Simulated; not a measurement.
# Cd2Se3S: from a guess to a relaxed structure, part 4 of 4

Where does this trial cell of Cd2Se3S go when cell and atoms are let free?

DFT PBE, scalar-relativistic, plane waves, PAW. The steps go on from the part before.

## 5. Second relaxation, mesh chosen anew

The input, input.yaml:

```yaml
crystal:
  lattice:
    - [5.237371354, 0.0, 0.0]
    - [-2.618685677, 4.5356966416, 0.0]
    - [0.0, 0.0, 6.0571571923]
  atoms:
    - { symbol: Cd, position: [0.3333333333, 0.6666666667, 0.0] }
    - { symbol: Cd, position: [0.6666666667, 0.3333333333, 0.0] }
    - { symbol: Se, position: [0.5, 0.0, 0.5] }
    - { symbol: Se, position: [0.5, 0.5, 0.5] }
    - { symbol: Se, position: [0.0, 0.5, 0.5] }
    - { symbol: S, position: [0.0, 0.0, 0.0] }
basis:
  ecutwfc: 420
kpoints:
  mp_grid: { grid: [12, 12, 6] }
hamiltonian:
  xc: pbe
scf:
  occupations: { method: gaussian, width: 0.1 }
output:
  forces: true
  stress: true
  eigenvalues: true
relax:
  adjacent_minimum: "off"
  f_tol: 0.01
  max_steps: 80
  cell: { stress_tol: 0.05 }
```

Launch:

```console
$ dft run input.yaml --threads 1 --pin off --max-ram 2560MiB --backend cpu --events-out ev --progress --plain --runs-dir out
```

The log of the run:

```text
Warning: RAYON_NUM_THREADS=1 ignored (pool sized by the plan → 1); use --threads N
Engine: dft, aarch64-unknown-linux-gnu
Pseudopotentials: kind: paw
Pseudopotential: Cd, paw, valence charge 20, recommended cutoff 420 eV (normal), Cd.paw
Pseudopotential: Se, paw, valence charge 16, recommended cutoff 420 eV (normal), Se.paw
Pseudopotential: S, paw, valence charge 6, recommended cutoff 420 eV (normal), S.paw
Functional definition: PBE
  parameter kappa = 0.804
  parameter beta = 0.06672455060314922
  exchange = pbe_x(kappa = kappa, mu = beta*pi^2/3)
  correlation = pbe_c(beta = beta)
Crystal: 6 atoms, lattice volume = 143.889 Å³
Basis set: ecut = 420 eV, 2835 PW (Γ), exchange–correlation on 72×72×90 points (8 copies of the dense FFT grid, shifted against one another)
Bands: 57, of which v1, the nominal top of the filled ones, is band 47 counted from 1 (46 counted from 0)
Symmetry: 24 space group operations
Space group: P6/mmm (ITA 191), of the structure as read, at distance tolerance 5.2e-5 Å
k-points: 76 of 864
Non-local potential: Cd, projectors of the file, l = 0: 3, l = 1: 2, l = 2: 2, l = 3: 1
Non-local potential: Se, projectors of the file, l = 0: 2, l = 1: 2, l = 2: 3, l = 3: 1
Non-local potential: S, projectors of the file, l = 0: 2, l = 1: 2, l = 2: 2
PAW form: soft (Blöchl's): semilocal exchange-correlation on the pseudo side does not see the compensation charge
PAW one-centre angular grid: Cd, 590 points (default); XC on 64 Gauss nodes
PAW one-centre angular grid: Se, 590 points (default); XC on 64 Gauss nodes
PAW one-centre angular grid: S, 110 points (default); XC on 64 Gauss nodes
Initial density: superposition of atomic densities (neutral atoms: chi_scale 0, normalization atom), corrected by the library's trained network
Initial wavefunctions: pseudopotential atomic-orbital guess
Functional: x = pbe(κ = 0.804, μ = 0.2195149727645171), c = pbe(β = 0.06672455060314922)
SCF iter   1: F=—  HF=-33817.162084 eV  |F-HF|=—  |Δ(HF+E_count)|=         —  Δρ=6.22e-3  dr2=2.25e-1  ethr=1.77e-3  ⟨swp⟩=5.9  Hψ=15025  notcnv=0  defer=61
preconditioner: auto → LDOS  [metal: Δε(μ)=0.014 eV  Ē_g=10.893 eV  σ=0.100 eV  W_gap=0.08  n_scr=40 (ndim 8)  ℏωp=21.4 eV  f_vac=0.043  D(μ)=4.18/eV (n_scr^D=22)  β→1.0]
SCF iter   2: F=—  HF=-33817.134229 eV  |F-HF|=—  |Δ(HF+E_count)|=   2.79e-2  Δρ=2.27e-3  dr2=1.03e-2  ethr=2.40e-4  ⟨swp⟩=1.3  Hψ=5092  notcnv=0  defer=130
SCF iter   3: F=—  HF=-33817.132662 eV  |F-HF|=—  |Δ(HF+E_count)|=   1.57e-3  Δρ=9.44e-4  dr2=3.14e-3  ethr=1.09e-5  ⟨swp⟩=2.0  Hψ=5800  notcnv=0  defer=130
SCF iter   4: F=—  HF=-33817.132237 eV  |F-HF|=—  |Δ(HF+E_count)|=   4.25e-4  Δρ=4.57e-4  dr2=2.11e-4  ethr=3.34e-6  ⟨swp⟩=2.0  Hψ=5739  notcnv=0  defer=130
SCF iter   5: F=—  HF=-33817.132148 eV  |F-HF|=—  |Δ(HF+E_count)|=   8.96e-5  Δρ=8.62e-5  dr2=8.81e-6  ethr=2.24e-7  ⟨swp⟩=2.0  Hψ=7376  notcnv=0  defer=130
SCF iter   6: F=—  HF=-33817.132155 eV  |F-HF|=—  |Δ(HF+E_count)|=   7.47e-6  Δρ=1.91e-5  dr2=6.89e-7  ethr=9.38e-9  ⟨swp⟩=2.0  Hψ=7306  notcnv=0  defer=130
SCF iter   7: F=-33817.132155 eV  HF=-33817.132156 eV  |F-HF|=4.96e-8  |Δ(HF+E_count)|=   3.83e-7  Δρ=6.71e-6  dr2=6.13e-8  ethr=1.06e-10  ⟨swp⟩=9.2  Hψ=19410  notcnv=0
SCF 1 converged in 7 iterations: F = -33817.132155 eV  dr2 = 6.13e-8
relax step   1: F+E_penalty+E_count = -33817.13215546 eV  Δ(F+E_penalty+E_count) = +0.000e0 eV  max|allowed force component| = 1.850e-16 eV/Å  Δτ_max = 0.0000 Å  P = +0.435 GPa  Ω = 143.889 Å³  (7 SCF iters, dr2 threshold 1.00e-7 eV, accepted)
Crystal: 6 atoms, lattice volume = 143.165 Å³
Basis set: ecut = 420 eV, 2785 PW (Γ), exchange–correlation on 72×72×90 points (8 copies of the dense FFT grid, shifted against one another)
Initial density: handed on by an earlier stage of this run
Initial wavefunctions: those handed on with the density
iter 1 solved again at ethr=8.38e-6 eV; its pass at ethr=3.10e-3 eV (dr2=7.87e-3 eV) is discarded
SCF iter   1: F=—  HF=-33817.175389 eV  |F-HF|=—  |Δ(HF+E_count)|=         —  Δρ=1.92e-3  dr2=7.32e-3  ethr=8.38e-6  ⟨swp⟩=2.1  Hψ=21753  notcnv=0
preconditioner: auto → LDOS  [metal: Δε(μ)=0.028 eV  Ē_g=10.891 eV  σ=0.100 eV  W_gap=0.16  n_scr=40 (ndim 8)  ℏωp=21.5 eV  f_vac=0.043  D(μ)=4.24/eV (n_scr^D=22)  β→1.0]
SCF iter   2: F=—  HF=-33817.173847 eV  |F-HF|=—  |Δ(HF+E_count)|=   1.54e-3  Δρ=6.57e-4  dr2=4.71e-4  ethr=7.78e-6  ⟨swp⟩=2.0  Hψ=6152  notcnv=0
SCF iter   3: F=—  HF=-33817.173773 eV  |F-HF|=—  |Δ(HF+E_count)|=   7.38e-5  Δρ=2.75e-4  dr2=8.46e-5  ethr=5.01e-7  ⟨swp⟩=2.0  Hψ=7767  notcnv=0
SCF iter   4: F=—  HF=-33817.173739 eV  |F-HF|=—  |Δ(HF+E_count)|=   3.39e-5  Δρ=8.52e-5  dr2=1.25e-5  ethr=9.00e-8  ⟨swp⟩=2.0  Hψ=7897  notcnv=0
SCF iter   5: F=—  HF=-33817.173738 eV  |F-HF|=—  |Δ(HF+E_count)|=   1.02e-6  Δρ=1.98e-5  dr2=1.28e-6  ethr=1.33e-8  ⟨swp⟩=2.0  Hψ=7121  notcnv=0
SCF iter   6: F=-33817.173738 eV  HF=-33817.173738 eV  |F-HF|=6.51e-9  |Δ(HF+E_count)|=   7.58e-8  Δρ=5.59e-6  dr2=6.63e-8  ethr=6.38e-10  ⟨swp⟩=5.6  Hψ=17813  notcnv=0
SCF 2 converged in 6 iterations: F = -33817.173738 eV  dr2 = 6.63e-8
relax step   2: F+E_penalty+E_count = -33817.17373833 eV  Δ(F+E_penalty+E_count) = -4.158e-2 eV  max|allowed force component| = 1.480e-16 eV/Å  Δτ_max = 0.0000 Å  P = -0.139 GPa  Ω = 143.165 Å³  energy of the carried Pulay correction = +1.076e-4 eV  (6 SCF iters, dr2 threshold 6.00e-7 eV, accepted)
Crystal: 6 atoms, lattice volume = 137.711 Å³
Basis set: ecut = 420 eV, 2653 PW (Γ), exchange–correlation on 72×72×90 points (8 copies of the dense FFT grid, shifted against one another)
iter 1 solved again at ethr=3.41e-5 eV; its pass at ethr=3.10e-3 eV (dr2=3.21e-2 eV) is discarded
SCF iter   1: F=—  HF=-33817.199558 eV  |F-HF|=—  |Δ(HF+E_count)|=         —  Δρ=3.63e-3  dr2=3.06e-2  ethr=3.41e-5  ⟨swp⟩=2.1  Hψ=23320  notcnv=0
preconditioner: auto → LDOS  [metal: Δε(μ)=0.044 eV  Ē_g=11.026 eV  σ=0.100 eV  W_gap=0.24  n_scr=28 (ndim 8)  ℏωp=21.9 eV  f_vac=0.037  D(μ)=3.06/eV (n_scr^D=20)  β→1.0]
SCF iter   2: F=—  HF=-33817.194953 eV  |F-HF|=—  |Δ(HF+E_count)|=   4.61e-3  Δρ=1.85e-3  dr2=3.70e-3  ethr=3.26e-5  ⟨swp⟩=2.0  Hψ=6813  notcnv=0
SCF iter   3: F=—  HF=-33817.194081 eV  |F-HF|=—  |Δ(HF+E_count)|=   8.72e-4  Δρ=9.94e-4  dr2=1.38e-3  ethr=3.94e-6  ⟨swp⟩=2.0  Hψ=7881  notcnv=0
SCF iter   4: F=—  HF=-33817.193697 eV  |F-HF|=—  |Δ(HF+E_count)|=   3.84e-4  Δρ=2.64e-4  dr2=2.42e-4  ethr=1.47e-6  ⟨swp⟩=2.0  Hψ=6884  notcnv=0
SCF iter   5: F=—  HF=-33817.193655 eV  |F-HF|=—  |Δ(HF+E_count)|=   4.23e-5  Δρ=6.76e-5  dr2=1.42e-5  ethr=2.58e-7  ⟨swp⟩=1.9  Hψ=5512  notcnv=0
SCF iter   6: F=—  HF=-33817.193652 eV  |F-HF|=—  |Δ(HF+E_count)|=   3.04e-6  Δρ=1.36e-5  dr2=7.84e-7  ethr=1.51e-8  ⟨swp⟩=2.1  Hψ=7482  notcnv=0
SCF iter   7: F=-33817.193652 eV  HF=-33817.193652 eV  |F-HF|=6.09e-9  |Δ(HF+E_count)|=   2.50e-7  Δρ=4.76e-6  dr2=3.39e-8  ethr=6.38e-10  ⟨swp⟩=7.4  Hψ=19336  notcnv=0
SCF 3 converged in 7 iterations: F = -33817.193652 eV  dr2 = 3.39e-8
relax step   3: F+E_penalty+E_count = -33817.19365182 eV  Δ(F+E_penalty+E_count) = -1.991e-2 eV  max|allowed force component| = 2.020e-16 eV/Å  Δτ_max = 0.0000 Å  P = +0.838 GPa  Ω = 137.711 Å³  energy of the carried Pulay correction = +1.020e-3 eV  (7 SCF iters, dr2 threshold 6.00e-7 eV, accepted)
Crystal: 6 atoms, lattice volume = 140.777 Å³
Basis set: ecut = 420 eV, 2737 PW (Γ), exchange–correlation on 72×72×90 points (8 copies of the dense FFT grid, shifted against one another)
iter 1 solved again at ethr=1.43e-5 eV; its pass at ethr=3.10e-3 eV (dr2=1.34e-2 eV) is discarded
SCF iter   1: F=—  HF=-33817.201868 eV  |F-HF|=—  |Δ(HF+E_count)|=         —  Δρ=1.63e-3  dr2=1.32e-2  ethr=1.43e-5  ⟨swp⟩=2.0  Hψ=21766  notcnv=0
preconditioner: auto → LDOS  [metal: Δε(μ)=0.026 eV  Ē_g=10.914 eV  σ=0.100 eV  W_gap=0.14  n_scr=28 (ndim 8)  ℏωp=21.7 eV  f_vac=0.039  D(μ)=2.83/eV (n_scr^D=20)  β→1.0]
SCF iter   2: F=—  HF=-33817.199793 eV  |F-HF|=—  |Δ(HF+E_count)|=   2.08e-3  Δρ=9.51e-4  dr2=1.12e-3  ethr=1.40e-5  ⟨swp⟩=2.0  Hψ=5792  notcnv=0
SCF iter   3: F=—  HF=-33817.199587 eV  |F-HF|=—  |Δ(HF+E_count)|=   2.06e-4  Δρ=5.85e-4  dr2=5.24e-4  ethr=1.20e-6  ⟨swp⟩=2.0  Hψ=7836  notcnv=0
SCF iter   4: F=—  HF=-33817.199457 eV  |F-HF|=—  |Δ(HF+E_count)|=   1.30e-4  Δρ=1.46e-4  dr2=1.01e-4  ethr=5.57e-7  ⟨swp⟩=2.0  Hψ=6802  notcnv=0
SCF iter   5: F=—  HF=-33817.199441 eV  |F-HF|=—  |Δ(HF+E_count)|=   1.57e-5  Δρ=2.99e-5  dr2=3.50e-6  ethr=1.07e-7  ⟨swp⟩=2.0  Hψ=4730  notcnv=0
SCF iter   6: F=-33817.199440 eV  HF=-33817.199440 eV  |F-HF|=1.27e-7  |Δ(HF+E_count)|=   4.84e-7  Δρ=5.13e-6  dr2=1.01e-7  ethr=6.38e-10  ⟨swp⟩=7.3  Hψ=22049  notcnv=0
SCF 4 converged in 6 iterations: F = -33817.199440 eV  dr2 = 1.01e-7
relax step   4: F+E_penalty+E_count = -33817.19944027 eV  Δ(F+E_penalty+E_count) = -5.788e-3 eV  max|allowed force component| = 2.220e-16 eV/Å  Δτ_max = 0.0000 Å  P = -0.142 GPa  Ω = 140.777 Å³  energy of the carried Pulay correction = +4.937e-4 eV  (6 SCF iters, dr2 threshold 6.00e-7 eV, accepted)
Crystal: 6 atoms, lattice volume = 140.185 Å³
Basis set: ecut = 420 eV, 2725 PW (Γ), exchange–correlation on 72×72×90 points (8 copies of the dense FFT grid, shifted against one another)
iter 1 solved again at ethr=5.30e-7 eV; its pass at ethr=3.10e-3 eV (dr2=4.98e-4 eV) is discarded
SCF iter   1: F=—  HF=-33817.200127 eV  |F-HF|=—  |Δ(HF+E_count)|=         —  Δρ=3.59e-4  dr2=4.40e-4  ethr=5.30e-7  ⟨swp⟩=3.0  Hψ=20825  notcnv=0
preconditioner: auto → LDOS  [metal: Δε(μ)=0.030 eV  Ē_g=10.944 eV  σ=0.100 eV  W_gap=0.16  n_scr=28 (ndim 8)  ℏωp=21.7 eV  f_vac=0.039  D(μ)=3.11/eV (n_scr^D=20)  β→1.0]
SCF iter   2: F=—  HF=-33817.200066 eV  |F-HF|=—  |Δ(HF+E_count)|=   6.07e-5  Δρ=1.94e-4  dr2=4.30e-5  ethr=4.68e-7  ⟨swp⟩=2.0  Hψ=5899  notcnv=0
SCF iter   3: F=—  HF=-33817.200066 eV  |F-HF|=—  |Δ(HF+E_count)|=   1.42e-8  Δρ=1.15e-4  dr2=1.95e-5  ethr=4.57e-8  ⟨swp⟩=2.0  Hψ=7878  notcnv=0
SCF iter   4: F=—  HF=-33817.200061 eV  |F-HF|=—  |Δ(HF+E_count)|=   5.02e-6  Δρ=3.12e-5  dr2=3.89e-6  ethr=2.07e-8  ⟨swp⟩=2.0  Hψ=6982  notcnv=0
SCF iter   5: F=—  HF=-33817.200060 eV  |F-HF|=—  |Δ(HF+E_count)|=   6.48e-7  Δρ=7.08e-6  dr2=1.85e-7  ethr=4.14e-9  ⟨swp⟩=2.0  Hψ=4764  notcnv=0
SCF iter   6: F=-33817.200060 eV  HF=-33817.200060 eV  |F-HF|=9.50e-9  |Δ(HF+E_count)|=   3.38e-8  Δρ=1.36e-6  dr2=7.61e-9  ethr=1.70e-10  ⟨swp⟩=4.6  Hψ=15810  notcnv=0
SCF 5 converged in 6 iterations: F = -33817.200060 eV  dr2 = 7.61e-9
relax step   5: F+E_penalty+E_count = -33817.20006042 eV  Δ(F+E_penalty+E_count) = -6.201e-4 eV  max|allowed force component| = 2.082e-17 eV/Å  Δτ_max = 0.0000 Å  P = -0.002 GPa  Ω = 140.185 Å³  energy of the carried Pulay correction = +5.931e-4 eV  (6 SCF iters, dr2 threshold 1.60e-7 eV, accepted)
Basis set: ecut = 420 eV, 2725 PW (Γ), exchange–correlation on 72×72×80 points (8 copies of the dense FFT grid, shifted against one another)
Initial wavefunctions: pseudopotential atomic-orbital guess (no wavefunctions were taken with the density)
iter 1 solved again at ethr=1.26e-7 eV; its pass at ethr=3.10e-3 eV (dr2=1.18e-4 eV) is discarded
SCF iter   1: F=—  HF=-33817.196355 eV  |F-HF|=—  |Δ(HF+E_count)|=         —  Δρ=3.73e-4  dr2=5.66e-6  ethr=1.26e-7  ⟨swp⟩=3.0  Hψ=25486  notcnv=0
preconditioner: auto → LDOS  [metal: Δε(μ)=0.026 eV  Ē_g=10.942 eV  σ=0.100 eV  W_gap=0.15  n_scr=28 (ndim 8)  ℏωp=21.7 eV  f_vac=0.039  D(μ)=3.05/eV (n_scr^D=20)  β→1.0]
SCF iter   2: F=—  HF=-33817.199451 eV  |F-HF|=—  |Δ(HF+E_count)|=   3.10e-3  Δρ=2.54e-5  dr2=7.10e-7  ethr=6.03e-9  ⟨swp⟩=2.1  Hψ=7800  notcnv=0
SCF iter   3: F=—  HF=-33817.199451 eV  |F-HF|=—  |Δ(HF+E_count)|=   1.58e-7  Δρ=2.09e-5  dr2=4.19e-7  ethr=7.55e-10  ⟨swp⟩=2.0  Hψ=7910  notcnv=0
SCF iter   4: F=—  HF=-33817.199451 eV  |F-HF|=—  |Δ(HF+E_count)|=   1.70e-8  Δρ=5.05e-6  dr2=2.44e-8  ethr=4.46e-10  ⟨swp⟩=2.0  Hψ=6973  notcnv=0
SCF iter   5: F=—  HF=-33817.199451 eV  |F-HF|=—  |Δ(HF+E_count)|=   5.33e-9  Δρ=1.51e-6  dr2=2.82e-9  ethr=2.59e-11  ⟨swp⟩=2.0  Hψ=7209  notcnv=0
SCF iter   6: F=—  HF=-33817.199451 eV  |F-HF|=—  |Δ(HF+E_count)|=  8.08e-10  Δρ=1.83e-7  dr2=7.62e-11  ethr=3.00e-12  ⟨swp⟩=2.0  Hψ=7853  notcnv=0
SCF iter   7: F=-33817.199451 eV  HF=-33817.199451 eV  |F-HF|=2.18e-11  |Δ(HF+E_count)|=  1.46e-11  Δρ=5.94e-8  dr2=4.90e-12  ethr=1.00e-12  ⟨swp⟩=4.2  Hψ=15008  notcnv=0
SCF 6 converged in 7 iterations: F = -33817.199451 eV  dr2 = 4.90e-12
relax step   6: F+E_penalty+E_count = -33817.19945102 eV  Δ(F+E_penalty+E_count) = +6.094e-4 eV  max|allowed force component| = 2.621e-17 eV/Å  Δτ_max = 0.0000 Å  P = -0.005 GPa  Ω = 140.185 Å³  stress off target by 7.15e-3 GPa  SCF on the basis re-selected at this cell (its energy is not comparable with the rows above)  (7 SCF iters)
basis re-selected at this cell: Δ(F+E_penalty+E_count) = +6.094e-4 eV, ΔP = -0.003 GPa vs the last step (what re-selecting the basis moved, of the pressure what is left beyond the Pulay correction that the steps carried, after the strain that the cell walked since its last selection, with what the two solves' SCF thresholds leave and, on support functions, any second-order correction that the steps lacked; it is no measure of the basis error at this ecutwfc). The dense FFT grid was sized anew with the basis: this SCF ran on 36×36×40 points, the steps before it on 36×36×45, so part of this shift can come from that change (see relax.cell in the input reference). This SCF's stress stands 7.15e-3 GPa from its target on what of the cell is left free (relax.cell.stress_tol is 5.00e-2 GPa) and its largest allowed force component is 2.62e-17 eV/Å (relax.f_tol is 1.00e-2 eV/Å): within both
SCF converged after 7 iterations
Free energy (F): -33817.199451 eV
Harris-Foulkes:  -33817.199451 eV  (|F-HF|=2.18e-11)
Internal energy: -33817.184196 eV  (E = F + TS)
E sigma→0 (E₀):  -33817.191823 eV
Entropy (-TS):   -0.015255 eV (-2.543 meV/atom)
Fermi energy:    9.182620 eV
--- Per-component energies (eV) ---
  E_band       = -2066.012386
  E_kinetic    = 1464.677626
  E_local      = -14644.747343  (includes V_loc(G=0)·N_el)
  E_nonlocal   = -1686.669465
  E_hartree    = 7028.146924
  E_xc         = -759.560632
  E_vxc        = -820.283519  (∫ρ·V_xc dr)
  E_paw        = -14504.048048  (= ΣΔE_a)
  E_vpaw       = -435.281649  (= ΣTr[D̂ρ^β])
  E_aug_tail   = -0.001791  (compensation charges beyond the density's cutoff)
  E_ewald      = -10714.981467
  E_smearing   = -0.015255  (= −TS)
  E_closure    = 0.000000  (closes the sum)
  Σ components = -33817.199451   (vs F -33817.199451, Δ=0.00e0)
--- Forces (eV/Å), atoms counted from 1 ---
  atom   1  Cd     0.00000000    -0.00000000    -0.00000000
  atom   2  Cd    -0.00000000     0.00000000     0.00000000
  atom   3  Se     0.00000000     0.00000000     0.00000000
  atom   4  Se     0.00000000     0.00000000     0.00000000
  atom   5  Se     0.00000000    -0.00000000    -0.00000000
  atom   6  S      0.00000000     0.00000000     0.00000000
  max |Σ_I F_I| component: 9.25e-18 eV/Å
--- Stress (GPa, compression-positive) ---
       -0.003860       0.000000       0.000000
        0.000000      -0.003860       0.000000
        0.000000       0.000000      -0.007145
  P = ⅓ Tr σ = -0.0050 GPa (-0.050 kbar)
--- Band table (eV; the first three rows and the last of 76) ---
  k-point 0: bands = ["-93.2755", "-93.2737", "-54.3505", "-54.3505", "-54.3368", "-54.3345", "-54.3345", "-54.3342", "-38.8504", "-38.8332", "-38.8332", "-38.8061", "-38.8061", "-38.7798", "-38.7373", "-38.7220", "-38.7220", "-38.6451", "-38.6451", "-38.6392", "-38.6386", "-38.6256", "-38.6256", "-6.1819", "-2.2393", "-2.0106", "-2.0106", "0.6509", "0.6703", "0.6703", "0.7134", "0.7134", "0.8000", "0.8000", "0.8093", "0.9988", "0.9988", "2.2196", "4.1932", "4.9388", "4.9388", "6.1605", "7.7979", "7.7979", "8.7005", "8.7005", "8.8060", "11.4873", "11.4873", "11.7654", "12.5880", "12.6401", "13.5631", "13.8274", "13.8274", "15.5761", "15.5761"]
  k-point 1: bands = ["-93.2755", "-93.2737", "-54.3505", "-54.3505", "-54.3368", "-54.3345", "-54.3345", "-54.3342", "-38.8504", "-38.8332", "-38.8332", "-38.8061", "-38.8061", "-38.7798", "-38.7373", "-38.7220", "-38.7220", "-38.6451", "-38.6451", "-38.6392", "-38.6386", "-38.6256", "-38.6256", "-6.1678", "-2.2576", "-2.0225", "-2.0225", "0.6833", "0.6833", "0.7162", "0.7372", "0.7372", "0.7623", "0.8016", "0.8016", "0.9944", "0.9944", "2.1340", "3.9661", "4.9692", "4.9692", "6.7049", "7.7328", "7.7328", "8.4183", "8.4183", "8.7762", "11.0694", "11.9416", "11.9416", "12.6422", "13.7001", "13.8055", "13.8189", "13.8189", "15.6277", "15.8168"]
  k-point 2: bands = ["-93.2755", "-93.2737", "-54.3505", "-54.3505", "-54.3368", "-54.3345", "-54.3345", "-54.3342", "-38.8504", "-38.8332", "-38.8332", "-38.8061", "-38.8061", "-38.7798", "-38.7373", "-38.7220", "-38.7220", "-38.6451", "-38.6451", "-38.6392", "-38.6386", "-38.6256", "-38.6256", "-6.1388", "-2.2959", "-2.0459", "-2.0459", "0.6705", "0.6899", "0.6899", "0.8048", "0.8048", "0.8050", "0.8050", "0.8771", "0.9856", "0.9856", "1.9327", "3.6854", "5.0332", "5.0332", "7.6017", "7.6017", "7.6328", "7.9844", "7.9844", "8.9275", "10.4860", "12.6464", "12.7893", "12.7893", "13.5362", "13.8154", "13.8154", "14.4235", "15.4780", "16.3645"]
  k-point 75: bands = ["-93.2746", "-93.2746", "-54.3517", "-54.3425", "-54.3425", "-54.3355", "-54.3355", "-54.3332", "-38.8330", "-38.8330", "-38.8251", "-38.8134", "-38.8015", "-38.8015", "-38.7296", "-38.7296", "-38.7218", "-38.6454", "-38.6422", "-38.6422", "-38.6325", "-38.6325", "-38.6265", "-4.7229", "-4.7229", "-2.3751", "-2.1564", "0.5571", "0.5975", "0.5975", "0.7904", "0.8623", "0.8623", "0.9262", "0.9262", "1.0433", "1.2567", "3.9689", "3.9689", "5.5489", "5.5489", "6.1183", "7.7083", "8.1441", "8.1441", "8.8929", "9.8924", "9.8924", "10.7374", "11.3101", "11.3101", "13.1862", "13.3224", "13.3224", "15.6325", "15.6325", "16.7363"]
--- Relaxed structure (5 steps of the walk, 5 accepted, 1 SCFs on fresh bases) ---
  F+E_penalty+E_count = -33817.19945102 eV   max|allowed force component| = 2.621e-17 eV/Å   (the final SCF, on the basis selected at the relaxed cell)
  cell:  # Å, volume = 140.1848 Å³
    - [5.330676082527769, 5.213314175067755e-34, 0.0]
    - [-2.6653380412638845, 4.616500906815161, 0.0]
    - [0.0, 0.0, 5.696469472451648]
  atoms:
    - { symbol: Cd, position: [0.3333333333333333, 0.6666666666666667, 0.0] }
    - { symbol: Cd, position: [0.6666666666666667, 0.33333333333333337, 0.0] }
    - { symbol: Se, position: [0.5000000000000001, 1.8223108813844281e-34, 0.5000000000000001] }
    - { symbol: Se, position: [0.5, 0.5, 0.5000000000000001] }
    - { symbol: Se, position: [-5.551115123125783e-17, 0.5, 0.5000000000000001] }
    - { symbol: S, position: [-4.003622419221549e-34, -2.813081846020622e-34, 0.0] }
```

It took 4.1 min on 1 thread of Arm Neoverse V1, shared host; peak memory 0.7 GiB.

Relaxation path:

```csv
step,E - E(step 1) (eV/cell),largest force component (eV/Å),pressure (GPa),volume (Å³)
1,0.0000,0.0000,0.43,143.89
2,-0.0416,0.0000,-0.14,143.16
3,-0.0615,0.0000,0.84,137.71
4,-0.0673,0.0000,-0.14,140.78
5,-0.0679,0.0000,0.00,140.18
6,-0.0673,0.0000,0.00,140.18
```

Step 1 is the start. Step 6 repeats the geometry before it on a plane-wave basis chosen anew for that cell, so its energy need not be comparable with the rows above.

|  | before | after | change |
| --- | --- | --- | --- |
| a (Å) | 5.237 | 5.331 | +1.8 % |
| b (Å) | 5.237 | 5.331 | +1.8 % |
| c (Å) | 6.057 | 5.696 | -6.0 % |
| volume (Å³/atom) | 23.98 | 23.36 | -2.6 % |
| shortest distance (Å) | 2.619 | 2.665 | +1.8 % |
| space group (0.01 Å) | P6/mmm | P6/mmm | same |

The run keeps the 24 symmetry operations of the start, so it could not have lowered the symmetry.

## 6. Summary of results

The summary covers parts 1 to 4. Changes of volume or cell count from the first structure of part 1.

| quantity | value |
| --- | --- |
| symmetry at the end (tolerance 0.05 Å) | space group P6/mmm (No. 191) |
| conventional cell | a = 5.331 Å, b = 5.331 Å, c = 5.696 Å, α = 90.00°, β = 90.00°, γ = 120.00° |
| volume | 23.36 Å³/atom |
| energy over the elements | +0.17 eV/atom |
| gap on the mesh | none (metal) |

What this shows: The space group P6/mmm (No. 191) is kept, and the volume per atom shrinks by 4.5 % from the first guess. With a positive formation energy it can't be a ground state. No finished test with a distortion of lower symmetry is shown, so the end may be a saddle point. The final runs have no spin polarisation, so no magnetic state was tried and one may lie lower. 
